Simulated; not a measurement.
# Bi2Pd: a Bi atom hops into a vacancy

One Bi atom is taken out of a 2×2×1 supercell of Bi2Pd. How high is the barrier for its neighbour Bi6, 3.72 Å away, to move into the hole? The program relaxes both ends, then the band.

All numbers below are computed with an electronic-structure code (DFT PBE, plane waves, PAW, scalar-relativistic, no spin polarisation).

### 1 Starting point

The cell holds 11 atoms (Bi7Pd4): a = 6.693 Å, b = 6.693 Å, c = 6.881 Å, α = 75.93°, β = 75.93°, γ = 90.00°.

The empty site lies at (8.32, 4.97, -1.78) Å, and Bi6 starts at (6.67, 3.35, -4.69) Å. All atoms were shaken by about 0.02 Å to break the symmetry.

As a file:

```xyz
11
Lattice="0.0000 6.6927 0.0000 6.6927 0.0000 0.0000 1.6732 1.6732 -6.4613" Properties=species:S:1:pos:R:3 pbc="T T T"
Pd   -0.0340    0.0096   -0.0066
Bi    1.6875    1.6715   -1.7923
Bi    3.3271    3.3471   -4.6630
Pd    3.3540    0.0055   -0.0377
Bi    5.0680    1.6780   -1.7666
Bi    6.6740    3.3500   -4.6911
Pd    0.0078    3.3653    0.0206
Bi    3.3510    6.6690   -4.7009
Pd    3.3609    3.3521   -0.0232
Bi    5.0473    5.0508   -1.7749
Bi    6.6528    6.6881   -4.6833
```

### 2 The band

crystal.atoms is the first end and neb.final_atoms the second, which differs in Bi6 alone.

input.yaml reads:

```yaml
crystal:
  lattice:
    - [0.0, 6.692712, 0.0]
    - [6.692712, 0.0, 0.0]
    - [1.673178, 1.673178, -6.461294]
  atoms:
    - { symbol: Pd, position: [0.00118327, -0.00533726, 0.00102768] }
    - { symbol: Bi, position: [0.18039871, 0.1827836, 0.27739574] }
    - { symbol: Bi, position: [0.31969481, 0.31670277, 0.72168311] }
    - { symbol: Pd, position: [-0.00062912, 0.49968898, 0.00583048] }
    - { symbol: Bi, position: [0.18236785, 0.68889443, 0.27341618] }
    - { symbol: Bi, position: [0.31903748, 0.81569356, 0.72603746] }
    - { symbol: Pd, position: [0.50362495, 0.00196304, -0.00319178] }
    - { symbol: Bi, position: [0.8145683, 0.31880985, 0.72754929] }
    - { symbol: Pd, position: [0.49996566, 0.50127684, 0.00359605] }
    - { symbol: Bi, position: [0.68599923, 0.6854768, 0.27470036] }
    - { symbol: Bi, position: [0.81810688, 0.8128374, 0.72482606] }
kpoints:
  mp_grid: { grid: [2, 2, 2] }
magnetization:
  spin_polarized: false
scf:
  occupations: { method: gaussian, width: 0.1 }
hamiltonian:
  pseudopotentials: { kind: paw }
  xc: pbe
basis:
  ecutwfc: 420
neb:
  images: 3
  relax_end_points: true
  climbing: true
  f_tol: 0.05
  max_iterations: 40
  order_check: false
  final_atoms:
    - { symbol: Pd, position: [0.00118327, -0.00533726, 0.00102768] }
    - { symbol: Bi, position: [0.18039871, 0.1827836, 0.27739574] }
    - { symbol: Bi, position: [0.31969481, 0.31670277, 0.72168311] }
    - { symbol: Pd, position: [-0.00062912, 0.49968898, 0.00583048] }
    - { symbol: Bi, position: [0.18236785, 0.68889443, 0.27341618] }
    - { symbol: Bi, position: [0.67381559, 1.17434566, 0.27498735] }
    - { symbol: Pd, position: [0.50362495, 0.00196304, -0.00319178] }
    - { symbol: Bi, position: [0.8145683, 0.31880985, 0.72754929] }
    - { symbol: Pd, position: [0.49996566, 0.50127684, 0.00359605] }
    - { symbol: Bi, position: [0.68599923, 0.6854768, 0.27470036] }
    - { symbol: Bi, position: [0.81810688, 0.8128374, 0.72482606] }
```

Launch:

```console
dft run input.yaml --threads 4 --pin off --max-ram 8192MiB --backend cpu --events-out ev --progress --plain --runs-dir out
```

Standard output (excerpt; [...] marks lines left out):

```text
Warning: neb: disabling space-group detection — the band's intermediate images generally break the endpoint symmetry, so no spatial operation reduces the k-mesh or symmetrises the density, except that a semilocal band can use its path's symmetry ahead of convergence; time reversal is [...]
Warning: RAYON_NUM_THREADS=4 ignored (pool sized by the plan → 4); use --threads N
[...]
Pseudopotentials: kind: paw
Pseudopotential: Pd, paw, valence charge 18, recommended cutoff 420 eV (normal), Pd.paw
Pseudopotential: Bi, paw, valence charge 15, recommended cutoff 420 eV (normal), Bi.paw
Functional definition: PBE
[...]
parallel-image band execution: 2 concurrent image workers
NEB image 0
Crystal: 11 atoms, lattice volume = 289.417 Å³
Basis set: ecut = 420 eV, 5633 PW (Γ), exchange–correlation on 90×90×96 points (8 copies of the dense FFT grid, shifted against one another)
Bands: 107, of which v1, the nominal top of the filled ones, is band 89 counted from 1 (88 counted from 0)
Symmetry: 1 space group operations
k-points: 8
[...]
SCF iter   1: F=—  HF=-114668.202212 eV  |F-HF|=—  |Δ(HF+E_count)|=         —  Δρ=6.75e-3  dr2=2.30e-1  ethr=1.77e-3  ⟨swp⟩=5.6  Hψ=3172  notcnv=0  defer=21
[...]
NSCF: frozen V_eff on 8 k-points
NEB image 4
[...]
NSCF: frozen V_eff on 8 k-points
NEB end point (image 0): max|allowed force component| = 4.191e-1 eV/Å (the criterion of neb.relax_end_points is 1.000e-2)
NEB end point (image 4): max|allowed force component| = 3.775e-1 eV/Å (the criterion of neb.relax_end_points is 1.000e-2)
NEB image 0, for its relaxation
[...]
NEB image 0, for its relaxation
[...]
NEB image 0, for its relaxation
[...]
NEB image 0, for its relaxation
[...]
NEB image 0, for its relaxation
[...]
NEB image 0, for its relaxation
[...]
NEB image 0
[...]
NSCF: frozen V_eff on 8 k-points
NEB end point (image 0): relaxed in 34 SCF iterations, 0.140896 eV lower, largest move of an atom 0.201 Å; not tested for a saddle point
NEB image 4, for its relaxation
[...]
SCF iter   1: F=—  HF=-114668.178702 eV  |F-HF|=—  |Δ(HF+E_count)|=         —  Δρ=2.53e-6  dr2=2.48e-8  ethr=1.40e-11  ⟨swp⟩=1.0  Hψ=2408  notcnv=0
[...]
```

### 3 More of the same log

Output, continued (excerpt; [...] marks lines left out):

```text
SCF iter   2: F=-114668.178691 eV  HF=-114668.178691 eV  |F-HF|=1.10e-8  |Δ(HF+E_count)|=   1.09e-5  Δρ=1.87e-6  dr2=1.47e-8  ethr=1.40e-11  ⟨swp⟩=4.0  Hψ=2893  notcnv=0
[...]
NEB image 4, for its relaxation
[...]
NEB image 4, for its relaxation
[...]
NEB image 4, for its relaxation
[...]
NEB image 4, for its relaxation
[...]
NEB image 4, for its relaxation
[...]
NEB image 4
[...]
NSCF: frozen V_eff on 8 k-points
NEB end point (image 4): relaxed in 34 SCF iterations, 0.137667 eV lower, largest move of an atom 0.206 Å; not tested for a saddle point
NEB image 1
[...]
NEB image 2
[...]
NEB image 3
[...]
SCF iter   9: F=-114667.659256 eV  HF=-114667.659256 eV  |F-HF|=9.30e-9  |Δ(HF+E_count)|=   2.48e-8  Δρ=2.23e-6  dr2=2.11e-8  ethr=5.65e-11  ⟨swp⟩=4.5  Hψ=2624  notcnv=0
[...]
    - [1.673178, 1.673178, -6.461294]
  atoms:
    - { symbol: Pd, position: [0.0006054079738008966, -0.00032691445501254303, -2.09925058358097e-6] }
    - { symbol: Bi, position: [0.15946078688746385, 0.19089366921393908, 0.26391540695708754] }
    - { symbol: Bi, position: [0.3090725898589338, 0.3407428636551285, 0.7374220515079583] }
    - { symbol: Pd, position: [-0.00044072780204502655, 0.4997018687633182, 0.0007170726006184218] }
    - { symbol: Bi, position: [0.1879993738112774, 0.6871112327063874, 0.26997833336519067] }
    - { symbol: Bi, position: [0.4993874873183707, 1.0001608436666893, 0.5010766403631156] }
    - { symbol: Pd, position: [0.5001741616964056, 0.0003156729367166061, 0.0008233061027069262] }
    - { symbol: Bi, position: [0.8130194731169648, 0.3121344863861699, 0.730623434684651] }
    - { symbol: Pd, position: [0.5009399300659815, 0.4987052758143948, 0.0014542375513532481] }
    - { symbol: Bi, position: [0.6916466641736844, 0.6603569618042754, 0.2640556181090938] }
    - { symbol: Bi, position: [0.8398419278991621, 0.8083200995079926, 0.7372815730088084] }
```

Run time: 94 s. Hardware: 4 threads of Arm Neoverse V2, shared host; peak memory 1.4 GiB.

### 4 The band, image by image

Images 0 and 4 are the ends. Energies count from image 0; the path length is the program's own measure over all atoms.

```tsv
image	path (Å)	energy (eV)	Bi6 x y z (Å)	band force (eV/Å)
0	0.000	0.0000	6.70 3.36 -4.89	-
1	1.057	0.4512	7.09 3.74 -4.07	0.039
2*	2.113	0.7901	7.53 4.18 -3.24	0.010
3	3.173	0.4523	7.97 4.62 -2.41	0.033
4	4.232	0.0000	8.36 5.02 -1.58	-
```

The star marks the climbing image.

image, energy (eV) and a bar:
```
        0      0.000 
        1      0.451 #################
        2      0.790 ##############################
        3      0.452 #################
        4      0.000
```

The top of the band by iteration:

```tsv
iteration	highest image above image 0 (eV)	largest band force (eV/Å)
1	1.0940	0.705
2	0.9018	0.594
3	0.7936	0.118
4	0.7908	0.065
5	0.7901	0.039
```

Positions of all images (Å):

```xyz
11
Lattice="0.000 6.693 0.000 6.693 0.000 0.000 1.673 1.673 -6.461" Properties=species:S:1:pos:R:3 pbc="T T T" image=0 dE=0.0000
Pd    0.083   -0.071   -0.027
Bi    1.651    1.658   -1.714
Bi    3.416    3.359   -4.640
Pd    3.284   -0.060    0.039
Bi    4.980    1.636   -1.756
Bi    6.697    3.355   -4.891
Pd    0.053    3.401   -0.016
Bi    3.358    6.708   -4.733
Pd    3.270    3.434   -0.028
Bi    5.003    5.001   -1.715
Bi    6.702    6.766   -4.639
11
Lattice="0.000 6.693 0.000 6.693 0.000 0.000 1.673 1.673 -6.461" Properties=species:S:1:pos:R:3 pbc="T T T" image=1 dE=0.4512
Pd    0.002    0.033    0.010
Bi    1.658    1.603   -1.749
Bi    3.629    3.318   -4.678
Pd    3.270   -0.075   -0.076
Bi    5.027    1.686   -1.694
Bi    7.091    3.743   -4.067
Pd   -0.065    3.281    0.094
Bi    3.311    6.663   -4.807
Pd    3.372    3.357    0.005
Bi    4.952    5.009   -1.750
Bi    6.660    6.974   -4.677
11
Lattice="0.000 6.693 0.000 6.693 0.000 0.000 1.673 1.673 -6.461" Properties=species:S:1:pos:R:3 pbc="T T T" image=2 dE=0.7901
Pd   -0.002    0.004    0.000
Bi    1.719    1.509   -1.705
Bi    3.514    3.302   -4.765
Pd    3.346   -0.002   -0.005
Bi    5.050    1.710   -1.744
Bi    7.532    4.181   -3.238
Pd    0.003    3.349   -0.005
Bi    3.311    6.664   -4.721
Pd    3.340    3.355   -0.009
Bi    4.861    5.071   -1.706
Bi    6.643    6.854   -4.764
11
Lattice="0.000 6.693 0.000 6.693 0.000 0.000 1.673 1.673 -6.461" Properties=species:S:1:pos:R:3 pbc="T T T" image=3 dE=0.4523
Pd   -0.003   -0.029   -0.015
Bi    1.704    1.395   -1.792
Bi    3.418    3.363   -4.722
Pd    3.418    0.072    0.066
Bi    5.052    1.709   -1.655
Bi    7.973    4.624   -2.407
Pd    0.072    3.417   -0.104
Bi    3.335    6.686   -4.769
Pd    3.312    3.350   -0.020
Bi    4.744    5.053   -1.793
Bi    6.706    6.761   -4.722
11
Lattice="0.000 6.693 0.000 6.693 0.000 0.000 1.673 1.673 -6.461" Properties=species:S:1:pos:R:3 pbc="T T T" image=4 dE=0.0000
Pd   -0.084    0.075    0.020
Bi    1.662    1.605   -1.829
Bi    3.364    3.370   -4.756
Pd    3.408    0.062   -0.046
Bi    5.007    1.662   -1.736
Bi    8.362    5.018   -1.581
Pd   -0.050    3.296    0.005
Bi    3.388    6.734   -4.713
Pd    3.419    3.265    0.019
Bi    4.950    5.010   -1.831
Bi    6.716    6.710   -4.756
```

### 5 Results

| quantity | value |
| --- | --- |
| relaxation of the ends | 0.141 eV lower, moves up to 0.20 Å; 0.138 eV lower, moves up to 0.21 Å |
| barrier forwards | 0.79 eV |
| barrier backwards | 0.79 eV |
| second end relative to first | 0.000 eV |
| highest image | 2 of 0 to 4, climbing |
| band iterations | 5 |

The barrier from the first end is 0.79 eV, 31 times kT at 300 K, which at an assumed attempt frequency of 10^13 s⁻¹ means a rate near 10^0 s⁻¹. The ends differ by 1 meV at most. The input switches the test of curvatures off, so the top was not shown to be a first-order saddle. The cell of 11 atoms is small, so the barrier is not converged with size. The k-mesh is coarse for this cell.
